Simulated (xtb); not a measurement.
**C3H4BrN (SMILES C=NC(=C)Br): GFN1-xTB**

What is the energy change on altering one bond length of C3H4BrN at GFN1-xTB? 

The results are computed with xtb 6.7.1.

10 further runs of the same task are left out: 10 set aside as unsound or not needed.

## 1. The structure to begin with

C3H4BrN: 9 atoms, total charge 0, spin state singlet. SMILES: `C=NC(=C)Br`. Geometry: relaxed at GFN2-xTB. This is one conformer, not always the lowest.

Bond lengths: C1–N2 1.258 Å, N2–C3 1.346 Å, C3–C4 1.328 Å, C3–Br5 1.977 Å, C1–H6 1.079 Å, C1–H7 1.092 Å, C4–H8 1.075 Å, C4–H9 1.076 Å. Angles: C1–N2–C3 125.8°, N2–C3–C4 122.7°, N2–C3–Br5 119.7°, C4–C3–Br5 117.7°, N2–C1–H6 117.8°, N2–C1–H7 124.2°, C3–C4–H8 122.2°, C3–C4–H9 119.6°, H6–C1–H7 118.0°, H8–C4–H9 118.2°.

## 2. Energy and forces at GFN1-xTB

detailed.inp reads:

```
$chrg 0
$spin 0
$end
```

coord reads:

```
$coord
      1.924629366148      2.725438605980      0.632151183210  c
      0.424923816383      0.971716070544      1.206627925096  n
     -0.496525539245     -0.780286814119     -0.389453657024  c
     -2.075694072550     -2.586713811171      0.345687599978  c
      0.516254279987     -0.720004550744     -3.984789889953  br
      2.508498046873      4.001438377111      2.111523279873  h
      2.669370431863      3.039265423497     -1.266588935030  h
     -2.806111014241     -3.974642060664     -0.944522911610  h
     -2.665345315217     -2.676192343173      2.289384302723  h
$end
```

Launch:

```sh
$ xtb --gfn 1 --grad --json --input detailed.inp -- coord | tee out.txt
```

Log:

```text
* xtb version 6.7.1
[...]
          :  # basis functions                  34          :
[...]
          :  # electrons                        28          :
[...]
          :  Hamiltonian                  GFN1-xTB          :
[...]
          :  net charge                          0          :
          :  unpaired electrons                  0          :
[...]
   *** convergence criteria satisfied after 11 iterations ***
[...]
         ::                     SUMMARY                     ::
         :::::::::::::::::::::::::::::::::::::::::::::::::::::
         :: total energy             -15.501148897447 Eh    ::
         :: gradient norm              0.034806772969 Eh/a0 ::
         :: HOMO-LUMO gap              2.993837914049 eV    ::
         ::.................................................::
         :: SCC energy               -15.690216099590 Eh    ::
         :: -> electrostatic           0.015544483334 Eh    ::
         :: repulsion energy           0.192375627861 Eh    ::
         :: dispersion energy         -0.003308425713 Eh    ::
         :: halogen bond corr.        -0.000000000006 Eh    ::
         :: add. restraining           0.000000000000 Eh    ::
         :: total charge              -0.000000000000 e     ::
         :::::::::::::::::::::::::::::::::::::::::::::::::::::
[...]
        14        2.0000           -0.4172813             -11.3548 (HOMO)
        15                         -0.3072597              -8.3610 (LUMO)
[...]
     #   Z sym  total        # sym  WBO       # sym  WBO       # sym  WBO
 ---------------------------------------------------------------------------
     1   6      3.959 --     2      1.843     6      0.978     7      0.959
                             4      0.157
     2   7      3.139 --     1      1.843     3      1.169
     3   6      3.934 --     4      1.828     2      1.169     5      0.904
     4   6      3.995 --     3      1.828     8      0.983     9      0.967
                             1      0.157
     5  35      1.113 --     3      0.904
     6   1      1.022 --     1      0.978
     7   1      1.022 --     1      0.959
     8   1      1.011 --     4      0.983
     9   1      1.005 --     4      0.967
 ---------------------------------------------------------------------------
[...]
          | TOTAL ENERGY              -15.501148897447 Eh   |
          | GRADIENT NORM               0.034806772969 Eh/α |
          | HOMO-LUMO GAP               2.993837914049 eV   |
           -------------------------------------------------
[...]
```

Standard error:

```text
normal termination of xtb
```

Wall time 0.026 s (1 thread of Arm Neoverse V1, shared host).

## 3. The distorted shape

in.coord reads:

```
$coord angs
     0.9002380     1.3924180     0.6359550  C
     0.1066280     0.4643880     0.9399550  N
    -0.3809820    -0.4627320     0.0953450  C
    -1.2166420    -1.4186520     0.4843650  C
     0.1549580    -0.4308320    -1.8072250  Br
     1.2092080     2.0676480     1.4188050  H
     1.4125700     1.6083100    -0.6702500  H
    -1.6031620    -2.1531120    -0.1983850  H
    -1.5286720    -1.4660020     1.5129250  H
$end
```

Launch:

```sh
$ xtb in.coord --gfn 1 --grad > xtb.out 2> xtb.err
```

Log:

```text
* xtb version 6.7.1
[...]
          :  # basis functions                  34          :
[...]
          :  # electrons                        28          :
[...]
          :  Hamiltonian                  GFN1-xTB          :
[...]
          :  net charge                          0          :
          :  unpaired electrons                  0          :
[...]
   *** convergence criteria satisfied after 11 iterations ***
[...]
         ::                     SUMMARY                     ::
         :::::::::::::::::::::::::::::::::::::::::::::::::::::
         :: total energy             -15.466652964256 Eh    ::
         :: gradient norm              0.112088724614 Eh/a0 ::
         :: HOMO-LUMO gap              3.033367830897 eV    ::
         ::.................................................::
         :: SCC energy               -15.640446209268 Eh    ::
         :: -> electrostatic           0.014330793125 Eh    ::
         :: repulsion energy           0.177190428065 Eh    ::
         :: dispersion energy         -0.003397183047 Eh    ::
         :: halogen bond corr.        -0.000000000006 Eh    ::
         :: add. restraining           0.000000000000 Eh    ::
         :: total charge              -0.000000000000 e     ::
         :::::::::::::::::::::::::::::::::::::::::::::::::::::
[...]
        14        2.0000           -0.4196972             -11.4205 (HOMO)
        15                         -0.3082230              -8.3872 (LUMO)
[...]
     #   Z sym  total        # sym  WBO       # sym  WBO       # sym  WBO
 ---------------------------------------------------------------------------
     1   6      3.933 --     2      1.878     6      0.980     7      0.886
                             4      0.157
     2   7      3.193 --     1      1.878     3      1.160
     3   6      3.933 --     4      1.829     2      1.160     5      0.908
     4   6      3.994 --     3      1.829     8      0.983     9      0.967
                             1      0.157
     5  35      1.136 --     3      0.908
     6   1      1.030 --     1      0.980
     7   1      1.017 --     1      0.886
     8   1      1.011 --     4      0.983
     9   1      1.005 --     4      0.967
 ---------------------------------------------------------------------------
[...]
          | TOTAL ENERGY              -15.466652964256 Eh   |
          | GRADIENT NORM               0.112088724614 Eh/α |
          | HOMO-LUMO GAP               3.033367830897 eV   |
           -------------------------------------------------
[...]
```

Standard error:

```text
normal termination of xtb
```

Run time: 0.022 s. Hardware: 1 thread of Arm Neoverse V1, shared host.

## 4. Outcome

At GFN1-xTB:

| quantity | value |
| --- | --- |
| first shape: total energy | -15.50115 Eh |
| first shape: dipole moment | 0.83 D |
| first shape: HOMO energy | -11.35 eV |
| first shape: LUMO energy | -8.36 eV |
| first shape: HOMO–LUMO gap | 2.99 eV |
| first shape: dispersion energy | -8.69 kJ/mol |
| first shape: largest force on an atom | 1.365 eV/Å |
| distorted shape: total energy | -15.46665 Eh |
| distorted shape: dipole moment | 0.85 D |
| distorted shape: HOMO energy | -11.42 eV |
| distorted shape: LUMO energy | -8.39 eV |
| distorted shape: HOMO–LUMO gap | 3.03 eV |
| distorted shape: dispersion energy | -8.92 kJ/mol |
| distorted shape: largest force on an atom | 4.299 eV/Å |
| energy change with the C1–H7 bond stretched from 1.092 to 1.420 Å | 0.939 eV |

**Reading.** With the C1–H7 bond stretched from 1.092 to 1.420 Å the energy rises by 0.94 eV (90.6 kJ/mol). The first shape isn't relaxed at this level, so the change isn't measured from a minimum. The largest force (first shape) is 1.36 eV/Å: the shape isn't a stationary point for this species at this level. Mulliken charges (first shape) run from -0.30 on N2 to +0.20 on C3. Mulliken charges (distorted shape) run from -0.28 on N2 to +0.20 on C3.
